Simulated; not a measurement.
# CdTe: stackings, part 4 of 4

The question, for CdTe: how other stackings of the layers compare in energy and gap; the parent structure is relaxed first.

DFT PBE, scalar-relativistic, plane waves, PAW. This is a trial structure built by rule; it need not be a known or stable form of this composition.

### Step 16. Relaxing it

input.yaml reads:

```yaml
crystal:
  lattice:
    - [4.3293935171, 0.0, 0.0]
    - [-2.1646967586, 3.7493647688, 0.0]
    - [0.0, 0.0, 21.2318079232]
  atoms:
    - { symbol: Cd, position: [0.0, 0.0, 0.0] }
    - { symbol: Te, position: [0.6666666667, 0.3333333333, 0.0833333333] }
    - { symbol: Cd, position: [0.3333333333, 0.6666666667, 0.1666666667] }
    - { symbol: Te, position: [0.6666666667, 0.3333333333, 0.25] }
    - { symbol: Cd, position: [0.0, 0.0, 0.3333333333] }
    - { symbol: Te, position: [0.6666666667, 0.3333333333, 0.4166666667] }
    - { symbol: Cd, position: [0.3333333333, 0.6666666667, 0.5] }
    - { symbol: Te, position: [0.6666666667, 0.3333333333, 0.5833333333] }
    - { symbol: Cd, position: [0.0, 0.0, 0.6666666667] }
    - { symbol: Te, position: [0.3333333333, 0.6666666667, 0.75] }
    - { symbol: Cd, position: [0.6666666667, 0.3333333333, 0.8333333333] }
    - { symbol: Te, position: [0.3333333333, 0.6666666667, 0.9166666667] }
basis:
  ecutwfc: 420
kpoints:
  mp_grid: { grid: [12, 12, 2] }
hamiltonian:
  xc: pbe
scf:
  occupations: { method: gaussian, width: 0.1 }
output:
  forces: true
  stress: true
  eigenvalues: true
  populations: true
relax:
  adjacent_minimum: "off"
  f_tol: 0.01
  max_steps: 45
  cell: { stress_tol: 0.05 }
```

Run with:

```console
> dft run input.yaml --threads 1 --pin off --max-ram 2560MiB --backend cpu --events-out ev --progress --plain --runs-dir out
```

Output:

```text
Warning: RAYON_NUM_THREADS=1 ignored (pool sized by the plan → 1); use --threads N
Engine: dft, x86_64-unknown-linux-gnu
Pseudopotentials: kind: paw
Pseudopotential: Cd, paw, valence charge 20, recommended cutoff 420 eV (normal), Cd.paw
Pseudopotential: Te, paw, valence charge 16, recommended cutoff 420 eV (normal), Te.paw
Functional definition: PBE
  parameter kappa = 0.804
  parameter beta = 0.06672455060314922
  exchange = pbe_x(kappa = kappa, mu = beta*pi^2/3)
  correlation = pbe_c(beta = beta)
Crystal: 12 atoms, lattice volume = 344.645 Å³
Basis set: ecut = 420 eV, 6785 PW (Γ), exchange–correlation on 60×60×288 points (8 copies of the dense FFT grid, shifted against one another)
Bands: 130, of which v1, the nominal top of the filled ones, is band 108 counted from 1 (107 counted from 0)
Symmetry: 12 space group operations
Space group: P-6m2 (ITA 187), of the structure as read, at distance tolerance 7.0e-5 Å
k-points: 38 of 288 (time reversal used)
Non-local potential: Cd, projectors of the file, l = 0: 3, l = 1: 2, l = 2: 2, l = 3: 1
Non-local potential: Te, projectors of the file, l = 0: 2, l = 1: 2, l = 2: 2, l = 3: 2
PAW form: soft (Blöchl's): semilocal exchange-correlation on the pseudo side does not see the compensation charge
PAW one-centre angular grid: Cd, 590 points (default); XC on 64 Gauss nodes
PAW one-centre angular grid: Te, 590 points (default); XC on 64 Gauss nodes
Initial density: superposition of atomic densities (neutral atoms: chi_scale 0, normalization atom), corrected by the library's trained network
Initial wavefunctions: pseudopotential atomic-orbital guess
Functional: x = pbe(κ = 0.804, μ = 0.2195149727645171), c = pbe(β = 0.06672455060314922)
SCF iter   1: F=—  HF=-91408.694592 eV  |F-HF|=—  |Δ(HF+E_count)|=         —  Δρ=2.43e-3  dr2=6.38e-1  ethr=1.77e-3  ⟨swp⟩=6.1  Hψ=17710  notcnv=0  defer=205
preconditioner: auto → LDOS  [metal: Δε(μ)=0.015 eV  Ē_g=11.031 eV  σ=0.100 eV  W_gap=0.09  n_scr=94 (ndim 8)  ℏωp=20.8 eV  f_vac=0.050  D(μ)=3.74/eV (n_scr^D=8)  β→1.0]
SCF iter   2: F=—  HF=-91408.665243 eV  |F-HF|=—  |Δ(HF+E_count)|=   2.93e-2  Δρ=1.04e-3  dr2=6.27e-3  ethr=2.96e-4  ⟨swp⟩=1.3  Hψ=5713  notcnv=0  defer=279
SCF iter   3: F=—  HF=-91408.664303 eV  |F-HF|=—  |Δ(HF+E_count)|=   9.39e-4  Δρ=8.35e-4  dr2=5.75e-3  ethr=2.90e-6  ⟨swp⟩=2.7  Hψ=7258  notcnv=0  defer=279
SCF iter   4: F=—  HF=-91408.663186 eV  |F-HF|=—  |Δ(HF+E_count)|=   1.12e-3  Δρ=1.63e-4  dr2=4.64e-4  ethr=2.66e-6  ⟨swp⟩=2.0  Hψ=7170  notcnv=0  defer=279
SCF iter   5: F=—  HF=-91408.663134 eV  |F-HF|=—  |Δ(HF+E_count)|=   5.15e-5  Δρ=4.82e-5  dr2=1.97e-5  ethr=2.15e-7  ⟨swp⟩=2.0  Hψ=7154  notcnv=0  defer=279
SCF iter   6: F=—  HF=-91408.663421 eV  |F-HF|=—  |Δ(HF+E_count)|=   2.86e-4  Δρ=1.05e-5  dr2=8.35e-7  ethr=9.11e-9  ⟨swp⟩=2.0  Hψ=6795  notcnv=0  defer=279
SCF iter   7: F=-91408.663421 eV  HF=-91408.663421 eV  |F-HF|=2.28e-8  |Δ(HF+E_count)|=   1.43e-8  Δρ=3.68e-6  dr2=4.45e-8  ethr=4.63e-11  ⟨swp⟩=12.7  Hψ=26145  notcnv=0
SCF 1 converged in 7 iterations: F = -91408.663421 eV  dr2 = 4.45e-8
relax step   1: F+E_penalty+E_count = -91408.66342081 eV  Δ(F+E_penalty+E_count) = +0.000e0 eV  max|allowed force component| = 5.044e-1 eV/Å  Δτ_max = 0.0000 Å  P = +1.413 GPa  Ω = 344.645 Å³  (7 SCF iters, dr2 threshold 1.00e-7 eV, accepted)
[... 11 lines left out ...]
```

Run time: 9.8 min. Hardware: 1 thread of Intel Xeon at 2.50GHz (Skylake/Cascade Lake), shared host.


### Step 17. Next: the stacking ABCACAB

It is made as the one before and holds 7 Cd, 7 Te.

The cell holds 7 Cd, 7 Te: a = 4.329 Å, b = 4.329 Å, c = 24.770 Å, α = 90.00°, β = 90.00°, γ = 120.00°.

### Step 18. Relaxing it

input.yaml reads:

```yaml
crystal:
  lattice:
    - [4.3293935171, 0.0, 0.0]
    - [-2.1646967586, 3.7493647688, 0.0]
    - [0.0, 0.0, 24.7704425771]
  atoms:
    - { symbol: Cd, position: [0.0, 0.0, 0.0] }
    - { symbol: Te, position: [0.6666666667, 0.3333333333, 0.0714285714] }
    - { symbol: Cd, position: [0.3333333333, 0.6666666667, 0.1428571429] }
    - { symbol: Te, position: [0.0, 0.0, 0.2142857143] }
    - { symbol: Cd, position: [0.6666666667, 0.3333333333, 0.2857142857] }
    - { symbol: Te, position: [0.3333333333, 0.6666666667, 0.3571428571] }
    - { symbol: Cd, position: [0.0, 0.0, 0.4285714286] }
    - { symbol: Te, position: [0.3333333333, 0.6666666667, 0.5] }
    - { symbol: Cd, position: [0.6666666667, 0.3333333333, 0.5714285714] }
    - { symbol: Te, position: [0.3333333333, 0.6666666667, 0.6428571429] }
    - { symbol: Cd, position: [0.0, 0.0, 0.7142857143] }
    - { symbol: Te, position: [0.6666666667, 0.3333333333, 0.7857142857] }
    - { symbol: Cd, position: [0.3333333333, 0.6666666667, 0.8571428571] }
    - { symbol: Te, position: [0.6666666667, 0.3333333333, 0.9285714286] }
basis:
  ecutwfc: 420
kpoints:
  mp_grid: { grid: [12, 12, 2] }
hamiltonian:
  xc: pbe
scf:
  occupations: { method: gaussian, width: 0.1 }
output:
  forces: true
  stress: true
  eigenvalues: true
  populations: true
relax:
  adjacent_minimum: "off"
  f_tol: 0.01
  max_steps: 45
  cell: { stress_tol: 0.05 }
```

Run with:

```console
> dft run input.yaml --threads 1 --pin off --max-ram 2560MiB --backend cpu --events-out ev --progress --plain --runs-dir out
```

Output:

```text
Warning: RAYON_NUM_THREADS=1 ignored (pool sized by the plan → 1); use --threads N
[... 9 set-up lines as earlier in the session ...]
Crystal: 14 atoms, lattice volume = 402.086 Å³
Basis set: ecut = 420 eV, 7853 PW (Γ), exchange–correlation on 60×60×360 points (8 copies of the dense FFT grid, shifted against one another)
Bands: 152, of which v1, the nominal top of the filled ones, is band 126 counted from 1 (125 counted from 0)
[... 1 set-up line as earlier in the session ...]
Space group: P-3m1 (ITA 164), of the structure as read, at distance tolerance 7.4e-5 Å
k-points: 38 of 288
[... 8 set-up lines as earlier in the session ...]
SCF iter   1: F=—  HF=-106643.572311 eV  |F-HF|=—  |Δ(HF+E_count)|=         —  Δρ=2.01e-3  dr2=2.57e-1  ethr=1.77e-3  ⟨swp⟩=6.2  Hψ=20735  notcnv=0  defer=266
preconditioner: auto → LDOS  [metal: Δε(μ)=0.024 eV  Ē_g=11.078 eV  σ=0.100 eV  W_gap=0.13  n_scr=108 (ndim 8)  ℏωp=20.8 eV  f_vac=0.047  D(μ)=5.34/eV (n_scr^D=12)  β→1.0]
SCF iter   2: F=—  HF=-106643.557186 eV  |F-HF|=—  |Δ(HF+E_count)|=   1.51e-2  Δρ=9.39e-4  dr2=1.29e-2  ethr=1.02e-4  ⟨swp⟩=1.9  Hψ=6910  notcnv=0  defer=370
SCF iter   3: F=—  HF=-106643.556254 eV  |F-HF|=—  |Δ(HF+E_count)|=   9.32e-4  Δρ=7.97e-4  dr2=6.64e-3  ethr=5.10e-6  ⟨swp⟩=2.0  Hψ=8580  notcnv=0  defer=370
SCF iter   4: F=—  HF=-106643.555068 eV  |F-HF|=—  |Δ(HF+E_count)|=   1.19e-3  Δρ=1.55e-4  dr2=3.11e-4  ethr=2.63e-6  ⟨swp⟩=2.0  Hψ=8573  notcnv=0  defer=370
SCF iter   5: F=—  HF=-106643.555016 eV  |F-HF|=—  |Δ(HF+E_count)|=   5.27e-5  Δρ=4.67e-5  dr2=2.41e-5  ethr=1.23e-7  ⟨swp⟩=2.0  Hψ=8047  notcnv=0  defer=370
SCF iter   6: F=—  HF=-106643.555382 eV  |F-HF|=—  |Δ(HF+E_count)|=   3.67e-4  Δρ=2.06e-5  dr2=2.54e-6  ethr=9.57e-9  ⟨swp⟩=2.0  Hψ=7207  notcnv=0  defer=370
SCF iter   7: F=—  HF=-106643.555382 eV  |F-HF|=—  |Δ(HF+E_count)|=   4.32e-7  Δρ=5.33e-6  dr2=1.70e-7  ethr=1.01e-9  ⟨swp⟩=2.2  Hψ=9263  notcnv=0  defer=370
SCF iter   8: F=-106643.555382 eV  HF=-106643.555382 eV  |F-HF|=1.02e-8  |Δ(HF+E_count)|=   5.44e-9  Δρ=1.75e-6  dr2=1.82e-8  ethr=3.97e-11  ⟨swp⟩=11.8  Hψ=30293  notcnv=0
SCF 1 converged in 8 iterations: F = -106643.555382 eV  dr2 = 1.82e-8
relax step   1: F+E_penalty+E_count = -106643.55538173 eV  Δ(F+E_penalty+E_count) = +0.000e0 eV  max|allowed force component| = 4.033e-1 eV/Å  Δτ_max = 0.0000 Å  P = +1.253 GPa  Ω = 402.086 Å³  (8 SCF iters, dr2 threshold 1.00e-7 eV, accepted)
[... 8 lines left out ...]
```

It took 8.3 min on 1 thread of Intel Xeon at 2.50GHz (Skylake/Cascade Lake), shared host.


### Step 19. Next: the stacking ABCBACBC

Close-packed layers are stacked in the order given (letters for the first element, the second between them) and fully relaxed; h and k in a name mark layers with hexagonal and cubic surroundings. Energies count from the base stacking, -7617.4895 eV an atom.

The cell holds 8 Cd, 8 Te: a = 4.329 Å, b = 4.329 Å, c = 28.309 Å, α = 90.00°, β = 90.00°, γ = 120.00°.

### Step 20. Relaxation

input.yaml reads:

```yaml
crystal:
  lattice:
    - [4.3293935171, 0.0, 0.0]
    - [-2.1646967586, 3.7493647688, 0.0]
    - [0.0, 0.0, 28.3090772309]
  atoms:
    - { symbol: Cd, position: [0.0, 0.0, 0.0] }
    - { symbol: Te, position: [0.6666666667, 0.3333333333, 0.0625] }
    - { symbol: Cd, position: [0.3333333333, 0.6666666667, 0.125] }
    - { symbol: Te, position: [0.0, 0.0, 0.1875] }
    - { symbol: Cd, position: [0.6666666667, 0.3333333333, 0.25] }
    - { symbol: Te, position: [0.0, 0.0, 0.3125] }
    - { symbol: Cd, position: [0.3333333333, 0.6666666667, 0.375] }
    - { symbol: Te, position: [0.6666666667, 0.3333333333, 0.4375] }
    - { symbol: Cd, position: [0.0, 0.0, 0.5] }
    - { symbol: Te, position: [0.3333333333, 0.6666666667, 0.5625] }
    - { symbol: Cd, position: [0.6666666667, 0.3333333333, 0.625] }
    - { symbol: Te, position: [0.0, 0.0, 0.6875] }
    - { symbol: Cd, position: [0.3333333333, 0.6666666667, 0.75] }
    - { symbol: Te, position: [0.0, 0.0, 0.8125] }
    - { symbol: Cd, position: [0.6666666667, 0.3333333333, 0.875] }
    - { symbol: Te, position: [0.3333333333, 0.6666666667, 0.9375] }
basis:
  ecutwfc: 420
kpoints:
  mp_grid: { grid: [12, 12, 2] }
hamiltonian:
  xc: pbe
scf:
  occupations: { method: gaussian, width: 0.1 }
output:
  forces: true
  stress: true
  eigenvalues: true
  populations: true
relax:
  adjacent_minimum: "off"
  f_tol: 0.01
  max_steps: 45
  cell: { stress_tol: 0.05 }
```

Run with:

```console
> dft run input.yaml --threads 1 --pin off --max-ram 2560MiB --backend cpu --events-out ev --progress --plain --runs-dir out
```

Output:

```text
Warning: RAYON_NUM_THREADS=1 ignored (pool sized by the plan → 1); use --threads N
[... 9 set-up lines as earlier in the session ...]
Crystal: 16 atoms, lattice volume = 459.526 Å³
Basis set: ecut = 420 eV, 8981 PW (Γ), exchange–correlation on 60×60×384 points (8 copies of the dense FFT grid, shifted against one another)
Bands: 173, of which v1, the nominal top of the filled ones, is band 144 counted from 1 (143 counted from 0)
[... 1 set-up line as earlier in the session ...]
Space group: P63/mmc (ITA 194), of the structure as read, at distance tolerance 7.7e-5 Å
k-points: 38 of 288
[... 8 set-up lines as earlier in the session ...]
SCF iter   1: F=—  HF=-121879.141760 eV  |F-HF|=—  |Δ(HF+E_count)|=         —  Δρ=1.72e-3  dr2=8.28e-2  ethr=1.77e-3  ⟨swp⟩=6.2  Hψ=23459  notcnv=0  defer=284
preconditioner: auto → LDOS  [metal: Δε(μ)=0.004 eV  Ē_g=11.043 eV  σ=0.100 eV  W_gap=0.02  n_scr=124 (ndim 8)  ℏωp=20.8 eV  f_vac=0.037  D(μ)=9.68/eV (n_scr^D=70)  β→1.0]
SCF iter   2: F=—  HF=-121879.134038 eV  |F-HF|=—  |Δ(HF+E_count)|=   7.72e-3  Δρ=7.17e-4  dr2=6.32e-3  ethr=2.87e-5  ⟨swp⟩=2.0  Hψ=10287  notcnv=0  defer=367
SCF iter   3: F=—  HF=-121879.134030 eV  |F-HF|=—  |Δ(HF+E_count)|=   8.26e-6  Δρ=5.76e-4  dr2=3.86e-3  ethr=2.19e-6  ⟨swp⟩=2.0  Hψ=10041  notcnv=0  defer=367
SCF iter   4: F=—  HF=-121879.133394 eV  |F-HF|=—  |Δ(HF+E_count)|=   6.36e-4  Δρ=1.57e-4  dr2=3.91e-4  ethr=1.34e-6  ⟨swp⟩=2.0  Hψ=10037  notcnv=0  defer=367
SCF iter   5: F=—  HF=-121879.133328 eV  |F-HF|=—  |Δ(HF+E_count)|=   6.61e-5  Δρ=5.90e-5  dr2=4.76e-5  ethr=1.36e-7  ⟨swp⟩=2.0  Hψ=10036  notcnv=0  defer=367
SCF iter   6: F=—  HF=-121879.133509 eV  |F-HF|=—  |Δ(HF+E_count)|=   1.81e-4  Δρ=2.38e-5  dr2=3.04e-6  ethr=1.65e-8  ⟨swp⟩=2.0  Hψ=10950  notcnv=0  defer=367
SCF iter   7: F=—  HF=-121879.133508 eV  |F-HF|=—  |Δ(HF+E_count)|=   2.45e-7  Δρ=6.29e-6  dr2=1.13e-7  ethr=1.06e-9  ⟨swp⟩=2.0  Hψ=11238  notcnv=0  defer=367
```

Run time: 6.6 min. Hardware: 1 thread of Intel Xeon at 2.50GHz (Skylake/Cascade Lake), shared host.

It was stopped at the time limit.

### Step 21. The stacking ABABABABC

It is made as the one before and holds 9 Cd, 9 Te.

The cell holds 9 Cd, 9 Te: a = 4.329 Å, b = 4.329 Å, c = 31.848 Å, α = 90.00°, β = 90.00°, γ = 120.00°.

### Step 22. Relaxation

input.yaml reads:

```yaml
crystal:
  lattice:
    - [4.3293935171, 0.0, 0.0]
    - [-2.1646967586, 3.7493647688, 0.0]
    - [0.0, 0.0, 31.8477118848]
  atoms:
    - { symbol: Cd, position: [0.0, 0.0, 0.0] }
    - { symbol: Te, position: [0.6666666667, 0.3333333333, 0.0555555556] }
    - { symbol: Cd, position: [0.3333333333, 0.6666666667, 0.1111111111] }
    - { symbol: Te, position: [0.6666666667, 0.3333333333, 0.1666666667] }
    - { symbol: Cd, position: [0.0, 0.0, 0.2222222222] }
    - { symbol: Te, position: [0.6666666667, 0.3333333333, 0.2777777778] }
    - { symbol: Cd, position: [0.3333333333, 0.6666666667, 0.3333333333] }
    - { symbol: Te, position: [0.6666666667, 0.3333333333, 0.3888888889] }
    - { symbol: Cd, position: [0.0, 0.0, 0.4444444444] }
    - { symbol: Te, position: [0.6666666667, 0.3333333333, 0.5] }
    - { symbol: Cd, position: [0.3333333333, 0.6666666667, 0.5555555556] }
    - { symbol: Te, position: [0.6666666667, 0.3333333333, 0.6111111111] }
    - { symbol: Cd, position: [0.0, 0.0, 0.6666666667] }
    - { symbol: Te, position: [0.6666666667, 0.3333333333, 0.7222222222] }
    - { symbol: Cd, position: [0.3333333333, 0.6666666667, 0.7777777778] }
    - { symbol: Te, position: [0.0, 0.0, 0.8333333333] }
    - { symbol: Cd, position: [0.6666666667, 0.3333333333, 0.8888888889] }
    - { symbol: Te, position: [0.3333333333, 0.6666666667, 0.9444444444] }
basis:
  ecutwfc: 420
kpoints:
  mp_grid: { grid: [12, 12, 2] }
hamiltonian:
  xc: pbe
scf:
  occupations: { method: gaussian, width: 0.1 }
output:
  forces: true
  stress: true
  eigenvalues: true
  populations: true
relax:
  adjacent_minimum: "off"
  f_tol: 0.01
  max_steps: 45
  cell: { stress_tol: 0.05 }
```

Run with:

```console
> dft run input.yaml --threads 1 --pin off --max-ram 2560MiB --backend cpu --events-out ev --progress --plain --runs-dir out
```

Output:

```text
Warning: RAYON_NUM_THREADS=1 ignored (pool sized by the plan → 1); use --threads N
[... 9 set-up lines as earlier in the session ...]
Crystal: 18 atoms, lattice volume = 516.967 Å³
Basis set: ecut = 420 eV, 10157 PW (Γ), exchange–correlation on 60×60×432 points (8 copies of the dense FFT grid, shifted against one another)
Bands: 195, of which v1, the nominal top of the filled ones, is band 162 counted from 1 (161 counted from 0)
[... 1 set-up line as earlier in the session ...]
Space group: P-3m1 (ITA 164), of the structure as read, at distance tolerance 8.0e-5 Å
k-points: 38 of 288
[... 8 set-up lines as earlier in the session ...]
SCF iter   1: F=—  HF=-137113.147863 eV  |F-HF|=—  |Δ(HF+E_count)|=         —  Δρ=2.11e-3  dr2=2.26e0  ethr=1.77e-3  ⟨swp⟩=6.1  Hψ=26484  notcnv=0  defer=387
preconditioner: auto → LDOS  [metal: Δε(μ)=0.016 eV  Ē_g=11.033 eV  σ=0.100 eV  W_gap=0.09  n_scr=138 (ndim 8)  ℏωp=20.8 eV  f_vac=0.051  D(μ)=5.60/eV (n_scr^D=14)  β→1.0]
SCF iter   2: F=—  HF=-137113.095483 eV  |F-HF|=—  |Δ(HF+E_count)|=   5.24e-2  Δρ=1.06e-3  dr2=5.63e-2  ethr=6.97e-4  ⟨swp⟩=1.4  Hψ=8574  notcnv=0  defer=526
SCF iter   3: F=—  HF=-137113.091854 eV  |F-HF|=—  |Δ(HF+E_count)|=   3.63e-3  Δρ=6.42e-4  dr2=1.38e-2  ethr=1.74e-5  ⟨swp⟩=2.0  Hψ=10330  notcnv=0  defer=526
SCF iter   4: F=—  HF=-137113.090851 eV  |F-HF|=—  |Δ(HF+E_count)|=   1.00e-3  Δρ=1.14e-4  dr2=9.69e-4  ethr=4.25e-6  ⟨swp⟩=2.0  Hψ=10307  notcnv=0  defer=526
SCF iter   5: F=—  HF=-137113.090805 eV  |F-HF|=—  |Δ(HF+E_count)|=   4.58e-5  Δρ=5.60e-5  dr2=5.07e-5  ethr=2.99e-7  ⟨swp⟩=1.9  Hψ=6535  notcnv=0  defer=526
SCF iter   6: F=—  HF=-137113.091107 eV  |F-HF|=—  |Δ(HF+E_count)|=   3.02e-4  Δρ=1.46e-5  dr2=4.52e-6  ethr=1.57e-8  ⟨swp⟩=2.0  Hψ=11251  notcnv=0  defer=523
```

It took 4.5 min on 1 thread of Intel Xeon at 2.50GHz (Skylake/Cascade Lake), shared host.

The run hit its time limit, so its numbers aren't used.

### Step 23. What came out

What follows sums up all 4 parts. Changes of volume or cell count from the first structure of part 1.

| quantity | value |
| --- | --- |
| relaxed cell (conventional) | a = 6.125 Å, b = 6.125 Å, c = 6.125 Å, α = 90.00°, β = 90.00°, γ = 90.00° |
| space group (0.01 Å) | Fm-3m (No. 225) |
| volume | 28.72 Å³/atom |
| formation energy (elements from runs with the same settings, not shown) | -0.28 eV/atom |
| stacking AA | excess energy 22.3 meV/atom; layer spacing 3.568 Å; a 4.338 Å; gap on the mesh 0 eV |
| stacking AA | converged |
| stacking ABABAC | timeout |
| stacking ABCACAB | timeout |
| stacking ABCBACBC | timeout |
| stacking ABABABABC | timeout |
| step 4, run with occupations.method fixed, width left out (against step 3) | converged, 7 SCF cycles |
| step 9, run with dr2_threshold 1.0e-20 (against step 8) | converged, 13 SCF cycles |
| step 13, run with dr2_threshold 1.0e-20 (against step 12) | converged, 14 SCF cycles |

What this shows: Relaxation lowered the volume by 12.8 %. The starts' symmetry was kept, so distortions that break it were not tested. Spin-orbit coupling is left out for Te.
